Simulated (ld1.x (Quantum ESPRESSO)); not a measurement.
# A TM potential for Sr, from input to tests

Task: generate the file, and judge it by its errors in other configurations, its logarithmic derivatives, its ghosts and its cutoff.

Program: ld1.x (Quantum ESPRESSO) 7.5. Reference atom: PBE, scalar-relativistic, spherical and spin-unpolarised. All values are calculated.

## (1) Settings

Typed settings, in words:

* element: strontium (Sr, Z = 38)
* type: norm-conserving Troullier–Martins (Kleinman–Bylander form)
* frozen core: [Kr]
* valence charge: 2
* reference configuration: 4d0 5s0.5 5p0 (charge +1.5)
* partial waves: 5s (bound): rc 2.40 bohr; 5p (bound, empty): rc 3.75 bohr; 4d (bound, empty): rc 3.35 bohr
* local potential: all-electron potential smoothed inside 2.20 bohr (lloc = -1)
* core correction: not asked for

An earlier all-electron run gives the scale for the radii.

All-electron outer shells of the reference configuration (PBE, scalar-relativistic, ld1.x):

| shell | level (eV) | outermost node (bohr) | outermost maximum (bohr) |
| --- | --- | --- | --- |
| 4p | -32.69 | 0.61 | 1.33 |
| 5s | -10.99 | 1.63 | 3.32 |
| 4d | -9.94 | 0.65 | 1.94 |
| 5p | -7.72 | 1.90 | 4.05 |
| 4f | -2.60 | – | 6.94 |

## (2) Generating the potential

Sr.in

```
 &input
   title='Sr', zed=38., rel=1, dft='PBE', iswitch=3,
   config='[Kr] 4d0 5s0.5 5p0',
   nld=3, rlderiv=4.05, eminld=-3.0, emaxld=5.0, deld=0.02
 /
 &inputp
   pseudotype=2, tm=.true., lloc=-1, rcloc=2.20,
   nlcc=.false.,
   file_pseudopw='Sr.UPF', file_wfcaegen='ae.wfc', file_wfcncgen='nc.wfc', file_beta='beta', file_chi='chi'
 /
3
5S  1  0   0.50   0.00  2.40  2.40  0.0
5P  2  1   0.00   0.00  3.75  3.75  0.0
4D  3  2   0.00   0.00  3.35  3.35  0.0
 &test
   configts(1)='4d0 5s0.5 5p0'
 /
```

Command:

```console
ld1.x < Sr.in > Sr.out
```

The output, Sr.out (without the banner and most projector matrices):

```text
     Program LD1 v.7.5
     --------------------------- All-electron run ----------------------------

     Sr
     scalar relativistic calculation

     atomic number is 38.00
     dft =PBE   lsd =0 sic =0 latt =0  beta=0.20 tr2=1.0E-14
     Exchange-correlation= PBE
                           (   1   4   3   4   0   0   0)
     mesh =1221 r(mesh) = 100.72700 a.u. xmin = -7.00 dx = 0.01250
     1 Ry =  13.60569312 eV, c = 137.03599908

     n l     nl                  e(Ry)          e(Ha)          e(eV)
     1 0     1S 1( 2.00)     -1172.1236      -586.0618    -15947.5539
     2 0     2S 1( 2.00)      -159.3554       -79.6777     -2168.1412
     2 1     2P 1( 6.00)      -141.6764       -70.8382     -1927.6060
     3 0     3S 1( 2.00)       -25.2740       -12.6370      -343.8700
     3 1     3P 1( 6.00)       -19.5685        -9.7842      -266.2425
     4 0     4S 1( 2.00)        -3.7370        -1.8685       -50.8446
     4 1     4P 1( 6.00)        -2.4026        -1.2013       -32.6895
     3 2     3D 1(10.00)       -10.1503        -5.0752      -138.1020
     4 2     4D 1( 0.00)        -0.7309        -0.3655        -9.9449
     5 0     5S 1( 0.50)        -0.8075        -0.4038       -10.9869
     5 1     5P 1( 0.00)        -0.5671        -0.2835        -7.7152

     final scf error:  9.3E-15 reached in  28 iterations

     Etot =   -6358.203007 Ry,   -3179.101503 Ha,  -86507.758926 eV

     Ekin =    6520.297171 Ry,    3260.148585 Ha,   88713.162377 eV
     Encl =  -15285.838913 Ry,   -7642.919456 Ha, -207974.433372 eV
     Eh   =    2616.738753 Ry,    1308.369377 Ha,   35602.544460 eV
     Exc  =    -209.400018 Ry,    -104.700009 Ha,   -2849.032391 eV

     normalization and overlap integrals

     s(1S/1S) =  1.000000  <r> =   0.0392  <r2> =    0.0021  r(max) =   0.0257
     s(2S/2S) =  1.000000  <r> =   0.1725  <r2> =    0.0351  r(max) =   0.1459
     s(2P/2P) =  1.000000  <r> =   0.1504  <r2> =    0.0277  r(max) =   0.1165
     s(3S/3S) =  1.000000  <r> =   0.4920  <r2> =    0.2779  r(max) =   0.4382
     s(3P/3P) =  1.000000  <r> =   0.4985  <r2> =    0.2901  r(max) =   0.4328
     s(4S/4S) =  1.000000  <r> =   1.3540  <r2> =    2.0826  r(max) =   1.1911
     s(4P/4P) =  1.000000  <r> =   1.5555  <r2> =    2.7821  r(max) =   1.3330
     s(3D/3D) =  1.000000  <r> =   0.4982  <r2> =    0.3026  r(max) =   0.3772
     s(4D/4D) =  1.000000  <r> =   2.6052  <r2> =    8.1849  r(max) =   1.9395
     s(5S/5S) =  1.000000  <r> =   3.7202  <r2> =   15.5667  r(max) =   3.3198
     s(5P/5P) =  1.000000  <r> =   4.5662  <r2> =   23.4474  r(max) =   4.0549

     ------------------------ End of All-electron run ------------------------

     --------------------- Generating NC pseudopotential ---------------------

      Generating local potential from pseudized AE potential:
      Matching radius rcloc =   2.2000

      Local pseudo, rcloc= 2.198 Estimated cut-off energy=     4.90 Ry

      Wfc   5S  rcut= 2.429  Using Troullier-Martins method

      Wfc   5P  rcut= 3.715  Using Troullier-Martins method

      Wfc   4D  rcut= 3.362  Using Troullier-Martins method

     ------------------- End of pseudopotential generation -------------------

     [... the all-electron block is printed once more ...]


     Computing logarithmic derivative in   4.02967
     Computing logarithmic derivative in   4.02967
     Computing the partial wave expansion
     R is outside the sphere for l=    0 j= 0.00
     R is outside the sphere for l=    1 j= 0.00
     R is outside the sphere for l=    2 j= 0.00

     ---------------------- Testing the pseudopotential ----------------------

     Sr
     scalar relativistic calculation

     atomic number is 38.00   valence charge is  2.00
     dft =PBE   lsd =0 sic =0 latt =0  beta=0.20 tr2=1.0E-14
     mesh =1221 r(mesh) = 100.72700 xmin = -7.00 dx = 0.01250

     n l     nl             e AE (Ry)        e PS (Ry)    De AE-PS (Ry)
     3 2     4D   1( 0.00)       -0.73094       -0.73094        0.00000
     1 0     5S   1( 0.50)       -0.80752       -0.80752       -0.00000
     2 1     5P   1( 0.00)       -0.56705       -0.56705       -0.00000

     eps = 8.9E-15  iter =  3

     Etot =   -6358.203007 Ry,   -3179.101503 Ha,  -86507.758926 eV
     Etotps =    -0.436692 Ry,      -0.218346 Ha,      -5.941502 eV

     Ekin =       0.151056 Ry,       0.075528 Ha,       2.055216 eV
     Encl =      -0.744828 Ry,      -0.372414 Ha,     -10.133902 eV
     Ehrt =       0.060406 Ry,       0.030203 Ha,       0.821869 eV
     Ecxc =      -0.096824 Ry,      -0.048412 Ha,      -1.317356 eV
     Epseu=       0.193498 Ry,       0.096749 Ha,       2.632671 eV

     ---------------------- End of pseudopotential test ----------------------
```

Run time: 2.1 s. Hardware: 1 thread of Neoverse-V2, shared host. (Generation and the later configuration tests together.)

All-electron and pseudo partial waves u(r) = r·R(r), from the program's wave files:

| r (bohr) | 4d AE | 4d PS | 5s AE | 5s PS |
| --- | --- | --- | --- | --- |
| 0.188 | -0.1879 | 0.0033 | -0.0267 | 0.0905 |
| 0.375 | -0.2435 | 0.0249 | 0.1795 | 0.1622 |
| 0.562 | -0.0936 | 0.0771 | 0.0194 | 0.2026 |
| 0.750 | 0.1050 | 0.1630 | -0.1872 | 0.2098 |
| 0.938 | 0.2832 | 0.2741 | -0.2913 | 0.1941 |
| 1.125 | 0.4219 | 0.3929 | -0.2877 | 0.1720 |
| 1.312 | 0.5206 | 0.5016 | -0.2096 | 0.1565 |
| 1.500 | 0.5846 | 0.5858 | -0.0908 | 0.1561 |
| 1.688 | 0.6202 | 0.6381 | 0.0415 | 0.1764 |
| 1.875 | 0.6343 | 0.6593 | 0.1694 | 0.2226 |
| 2.062 | 0.6328 | 0.6564 | 0.2839 | 0.2952 |
| 2.250 | 0.6202 | 0.6376 | 0.3810 | 0.3815 |
| 2.438 | 0.6001 | 0.6102 | 0.4587 | 0.4587 |
| 2.625 | 0.5750 | 0.5795 | 0.5173 | 0.5173 |
| 2.812 | 0.5466 | 0.5480 | 0.5586 | 0.5586 |
| 3.000 | 0.5161 | 0.5163 | 0.5847 | 0.5847 |
| 3.188 | 0.4844 | 0.4844 | 0.5973 | 0.5973 |
| 3.375 | 0.4525 | 0.4525 | 0.5986 | 0.5986 |
| 3.562 | 0.4209 | 0.4209 | 0.5908 | 0.5908 |
| 3.750 | 0.3897 | 0.3897 | 0.5757 | 0.5757 |
| 3.938 | 0.3596 | 0.3596 | 0.5548 | 0.5548 |
| 4.125 | 0.3308 | 0.3308 | 0.5300 | 0.5300 |
| 4.312 | 0.3033 | 0.3033 | 0.5022 | 0.5022 |
| 4.500 | 0.2773 | 0.2773 | 0.4723 | 0.4723 |
| 4.688 | 0.2528 | 0.2528 | 0.4416 | 0.4416 |
| 4.875 | 0.2301 | 0.2301 | 0.4107 | 0.4107 |

## (3) Configuration tests

Sr.test.in

```
 &input
   title='Sr', zed=38., rel=1, dft='PBE', iswitch=2,
   config='[Kr] 4d0 5s0.5 5p0'
 /
 &test
   file_pseudo='Sr.UPF', nconf=8,
   configts(1)='4d0 5s0.5 5p0',
   configts(2)='4d0 5s2 5p0',
   configts(3)='4d0 5s1 5p0',
   configts(4)='4d0 5s1.5 5p0',
   configts(5)='4d0 5s0 5p1',
   configts(6)='4d0 5s0 5p2',
   configts(7)='4d0 5s1 5p1',
   configts(8)='4d1 5s0 5p0'
 /
```

Command:

```console
ld1.x < Sr.test.in > Sr.test.out
```

Sr.test.out, the pseudopotential blocks, each with the warnings that came before it:

```text
     ---------------------- Testing the pseudopotential ----------------------

     Sr
     scalar relativistic calculation

     atomic number is 38.00   valence charge is  2.00
     dft =PBE   lsd =0 sic =0 latt =0  beta=0.20 tr2=1.0E-14
     mesh =1221 r(mesh) = 100.72700 xmin = -7.00 dx = 0.01250

     n l     nl             e AE (Ry)        e PS (Ry)    De AE-PS (Ry)
     3 2     4D   1( 0.00)       -0.73094       -0.73094        0.00000
     1 0     5S   1( 0.50)       -0.80752       -0.80752       -0.00000
     2 1     5P   1( 0.00)       -0.56705       -0.56705       -0.00000

     eps = 8.5E-15  iter =  3

     Etot =   -6358.203007 Ry,   -3179.101503 Ha,  -86507.758926 eV
     Etotps =    -0.436692 Ry,      -0.218346 Ha,      -5.941502 eV

     Ekin =       0.151056 Ry,       0.075528 Ha,       2.055216 eV
     Encl =      -0.744828 Ry,      -0.372414 Ha,     -10.133902 eV
     Ehrt =       0.060406 Ry,       0.030203 Ha,       0.821869 eV
     Ecxc =      -0.096824 Ry,      -0.048412 Ha,      -1.317357 eV
     Epseu=       0.193498 Ry,       0.096749 Ha,       2.632671 eV

     ---------------------- End of pseudopotential test ----------------------

     Warning: n=2, l=1 expected 0 nodes, found 1
     ---------------------- Testing the pseudopotential ----------------------

     Sr
     [...]
     n l     nl             e AE (Ry)        e PS (Ry)    De AE-PS (Ry)
     3 2     4D   1( 0.00)       -0.09418       -0.10772        0.01354  !
     1 0     5S   1( 2.00)       -0.25916       -0.26696        0.00780  !
     2 1     5P   1( 0.00)       -0.09440       -0.09440        0.00000

     eps = 6.3E-15  iter = 20

     Etot =   -6358.990249 Ry,   -3179.495124 Ha,  -86518.469900 eV
     Etotps =    -1.240154 Ry,      -0.620077 Ha,     -16.873158 eV
     dEtot_ae =      -0.787242 Ry
     dEtot_ps =      -0.803462 Ry,   Delta E=       0.016220 Ry

     [...]
     ---------------------- End of pseudopotential test ----------------------

     ---------------------- Testing the pseudopotential ----------------------

     Sr
     [...]
     n l     nl             e AE (Ry)        e PS (Ry)    De AE-PS (Ry)
     3 2     4D   1( 0.00)       -0.49904       -0.51560        0.01657  !
     1 0     5S   1( 1.00)       -0.61357       -0.62704        0.01347  !
     2 1     5P   1( 0.00)       -0.39857       -0.40376        0.00520  !

     eps = 5.0E-16  iter = 13

     Etot =   -6358.557701 Ry,   -3179.278851 Ha,  -86512.584789 eV
     Etotps =    -0.795959 Ry,      -0.397980 Ha,     -10.829577 eV
     dEtot_ae =      -0.354694 Ry
     dEtot_ps =      -0.359267 Ry,   Delta E=       0.004572 Ry

     [...]
     ---------------------- End of pseudopotential test ----------------------

     ---------------------- Testing the pseudopotential ----------------------

     Sr
     [...]
     n l     nl             e AE (Ry)        e PS (Ry)    De AE-PS (Ry)
     3 2     4D   1( 0.00)       -0.28596       -0.30366        0.01770  !
     1 0     5S   1( 1.50)       -0.43071       -0.44276        0.01205  !
     2 1     5P   1( 0.00)       -0.24050       -0.24050        0.00000

     eps = 8.8E-15  iter = 17

     Etot =   -6358.818329 Ry,   -3179.409165 Ha,  -86516.130813 eV
     Etotps =    -1.063232 Ry,      -0.531616 Ha,     -14.466007 eV
     dEtot_ae =      -0.615322 Ry
     dEtot_ps =      -0.626540 Ry,   Delta E=       0.011217 Ry

     [...]
     ---------------------- End of pseudopotential test ----------------------

     ---------------------- Testing the pseudopotential ----------------------

     Sr
     [...]
     n l     nl             e AE (Ry)        e PS (Ry)    De AE-PS (Ry)
     3 2     4D   1( 0.00)       -0.56456       -0.57774        0.01318  !
     1 0     5S   1( 0.00)       -0.66104       -0.64823       -0.01281  !
     2 1     5P   1( 1.00)       -0.44458       -0.44487        0.00029

     eps = 6.4E-15  iter = 32

     Etot =   -6358.341830 Ry,   -3179.170915 Ha,  -86509.647715 eV
     Etotps =    -0.579212 Ry,      -0.289606 Ha,      -7.880575 eV
     dEtot_ae =      -0.138823 Ry
     dEtot_ps =      -0.142519 Ry,   Delta E=       0.003696 Ry

     [...]
     ---------------------- End of pseudopotential test ----------------------

     BEWARE! Errors in PS-KS equations
     Warning: n=3, l=2 expected 0 nodes, found 1
     ---------------------- Testing the pseudopotential ----------------------

     Sr
     [...]
     n l     nl             e AE (Ry)        e PS (Ry)    De AE-PS (Ry)
     3 2     4D   1( 0.00)       -0.21958       -0.21958        0.00000
     1 0     5S   1( 0.00)       -0.34784       -0.37729        0.02945  !
     2 1     5P   1( 2.00)       -0.16686       -0.20774        0.04087  !

     eps = 1.1E-28  iter =  6

     Etot =   -6358.644305 Ry,   -3179.322153 Ha,  -86513.763095 eV
     Etotps =    -0.415472 Ry,      -0.207736 Ha,      -5.652779 eV
     dEtot_ae =      -0.441298 Ry
     dEtot_ps =       0.021221 Ry,   Delta E=      -0.462519 Ry

     [...]
     ---------------------- End of pseudopotential test ----------------------

     ---------------------- Testing the pseudopotential ----------------------

     Sr
     [...]
     n l     nl             e AE (Ry)        e PS (Ry)    De AE-PS (Ry)
     3 2     4D   1( 0.00)       -0.15954       -0.16964        0.01010  !
     1 0     5S   1( 1.00)       -0.30726       -0.29799       -0.00927  !
     2 1     5P   1( 1.00)       -0.13417       -0.12424       -0.00992  !

     eps = 7.1E-15  iter = 50

     Etot =   -6358.821266 Ry,   -3179.410633 Ha,  -86516.170764 eV
     Etotps =    -1.055936 Ry,      -0.527968 Ha,     -14.366743 eV
     dEtot_ae =      -0.618259 Ry
     dEtot_ps =      -0.619244 Ry,   Delta E=       0.000985 Ry

     [...]
     ---------------------- End of pseudopotential test ----------------------

     ---------------------- Testing the pseudopotential ----------------------

     Sr
     [...]
     n l     nl             e AE (Ry)        e PS (Ry)    De AE-PS (Ry)
     3 2     4D   1( 1.00)       -0.40920       -0.47696        0.06775  !
     1 0     5S   1( 0.00)       -0.55275       -0.50859       -0.04416  !
     2 1     5P   1( 0.00)       -0.35334       -0.35334        0.00000

     eps = 3.4E-16  iter = 10

     Etot =   -6358.428050 Ry,   -3179.214025 Ha,  -86510.820795 eV
     Etotps =    -0.738736 Ry,      -0.369368 Ha,     -10.051018 eV
     dEtot_ae =      -0.225043 Ry
     dEtot_ps =      -0.302044 Ry,   Delta E=       0.077001 Ry

     [...]
     ---------------------- End of pseudopotential test ----------------------
```

1 test gave no usable energy difference (4d0 5s0 5p2).

The tests as a table, with energies relative to 4d0 5s0.5 5p0. A star marks tests that logged a warning. The frozen-core shift comes from a second all-electron run, not shown, with the core orbitals held at their reference shape; it is that run's ΔE less the relaxed one.

| valence configuration | charge | ΔE all-electron (eV) | error AE − PS (meV) | frozen-core shift (meV) |
| --- | --- | --- | --- | --- |
| 4d0 5s2 5p0 * | 0 | -10.711 | +221 | +31 |
| 4d0 5s1 5p0 | +1 | -4.826 | +62 | +6.5 |
| 4d0 5s1.5 5p0 | +0.5 | -8.372 | +153 | +19 |
| 4d0 5s0 5p1 | +1 | -1.889 | +50 | 0.0 |
| 4d0 5s1 5p1 | 0 | -8.412 | +13 | +12 |
| 4d1 5s0 5p0 | +1 | -3.062 | +1048 | +87 |

## (4) Logarithmic derivatives

Taken from the files of the generation run. The phase is arctan(r·u′/u) with u = r·R, unwrapped, with energies in Ry. A pole is an energy at which the radial function vanishes at the test radius. The pseudo phase is shifted by a multiple of π to meet the all-electron one at the reference energy. Levels narrower than the energy grid can be missing from the poles. The last column is the largest difference on the grid between −1 and +1 Ry.

```tsv
channel	radius (bohr)	reference (Ry)	poles AE	poles PS	window around the reference with phases within 0.05 rad (Ry)	largest difference near zero (rad)
s	4.03	-0.81	-0.11, 3.53	-2.25, -0.10, 3.01	-2.2 to 1.6	0.013
p	4.03	-0.57	-2.39, 0.52, 4.30	-0.71, 0.57, 3.79	-0.7 to 1.7	3.087
d	4.03	-0.73	-0.56, 1.80	-0.56, 1.93	below 0.3	0.117
```

Phases (rad) along the scan:

| E (Ry) | p AE | p PS | s AE | s PS |
| --- | --- | --- | --- | --- |
| -3.00 | 1.395 | 1.399 | 1.393 | 4.532 |
| -2.52 | 1.340 | 1.376 | 1.364 | 4.498 |
| -2.04 | -1.784 | 1.340 | 1.316 | 1.328 |
| -1.56 | -1.853 | 1.274 | 1.208 | 1.213 |
| -1.08 | -2.009 | 1.107 | 0.676 | 0.681 |
| -0.60 | -2.902 | -2.900 | -1.279 | -1.278 |
| -0.12 | -4.434 | -4.413 | -1.569 | -1.565 |
| 0.36 | -4.673 | -4.660 | -1.688 | -1.682 |
| 0.84 | -4.778 | -4.768 | -1.832 | -1.819 |
| 1.32 | -4.881 | -4.878 | -2.350 | -2.316 |
| 1.80 | -5.106 | -5.175 | -4.187 | -4.239 |
| 2.28 | -6.665 | -7.226 | -4.531 | -4.569 |
| 2.76 | -7.586 | -7.688 | -4.633 | -4.674 |
| 3.24 | -7.739 | -7.792 | -4.688 | -4.748 |
| 3.72 | -7.804 | -7.848 | -4.728 | -4.859 |
| 4.20 | -7.846 | -7.891 | -4.765 | -5.883 |
| 4.68 | -7.881 | -7.941 | -4.812 | -7.662 |

## (5) Plane-wave convergence, by spherical Bessel functions

A separate test, outside the generator: the pseudo-atom's Hamiltonian at the reference potential is diagonalised in spherical Bessel functions j_l(qr) that vanish at 20 bohr, with q² up to the cutoff.

All-electron valence levels (Ry): 5s -0.8075, 5p -0.5671, 4d -0.7309. The lowest levels of each channel (Ry) by cutoff; the last column sums, over occupied levels, occupation times the distance from the level at 400 Ry. A positive value at high cutoff is not a bound level.

| cutoff (Ry) | s #1 | s #2 | p #1 | p #2 | d #1 | f #1 | Σ f·Δε (mRy) |
| --- | --- | --- | --- | --- | --- | --- | --- |
| 8 | -1.6788 | -0.7621 | -0.5669 | -0.3862 | -0.6778 | -0.1898 | 22.7 |
| 10 | -1.9883 | -0.7937 | -0.5671 | -0.5415 | -0.7083 | -0.1899 | 6.9 |
| 12 | -2.1495 | -0.8037 | -0.6299 | -0.5670 | -0.7236 | -0.1900 | 1.9 |
| 15 | -2.2153 | -0.8061 | -0.6894 | -0.5670 | -0.7293 | -0.1900 | 0.7 |
| 18 | -2.2395 | -0.8064 | -0.7065 | -0.5671 | -0.7309 | -0.1900 | 0.6 |
| 21 | -2.2421 | -0.8064 | -0.7151 | -0.5671 | -0.7309 | -0.1900 | 0.6 |
| 400 | -2.2486 | -0.8075 | -0.7208 | -0.5671 | -0.7309 | -0.1900 | 0.0 |

The sum stays within 10 mRy from 10 Ry and within 1 mRy from 15 Ry. The sum leaves out empty levels, which can need more. Ghost test: ghost states, bound below the all-electron valence or empty levels of the same l: s at -30.6 eV, p at -9.8 eV.

## (6) What came out

```
                                                quantity                                         value
               cutoffs for 10 and 1 mRy, occupied levels                               10 Ry and 15 Ry
                                            bound ghosts                 s at -30.59 eV, p at -9.81 eV
                            largest test error (AE − PS)  +1048 meV, for 4d1 5s0 5p0 (1 test unsolved)
largest phase difference near zero energy, channels read                                     3.087 rad
```

A bound ghost (s, p) makes it unfit for use: electrons can fall into a state that the atom doesn't have. The worst unpolarised test, 4d1 5s0 5p0, is off by 1048 meV on 3.1 eV; by total energies transferability rates as poor. Freezing the core alone would shift it much less, so the error comes from the pseudisation. Of the tests 1 gave no usable energy difference, which is a warning in itself. By its cutoff, 10 Ry for the looser tolerance, it is soft on the atom at that tolerance. That counts occupied waves only; other projectors can need more. Near zero energy the largest phase difference among the channels read is 3.09 rad, in the p channel. A step near π is an extra or missing state, not a misfit of shape. The pseudo curves have poles with no partner nearby in the atom's: s at -2.25 Ry, p at -0.71 Ry. All of this concerns the isolated atom, not yet a solid.
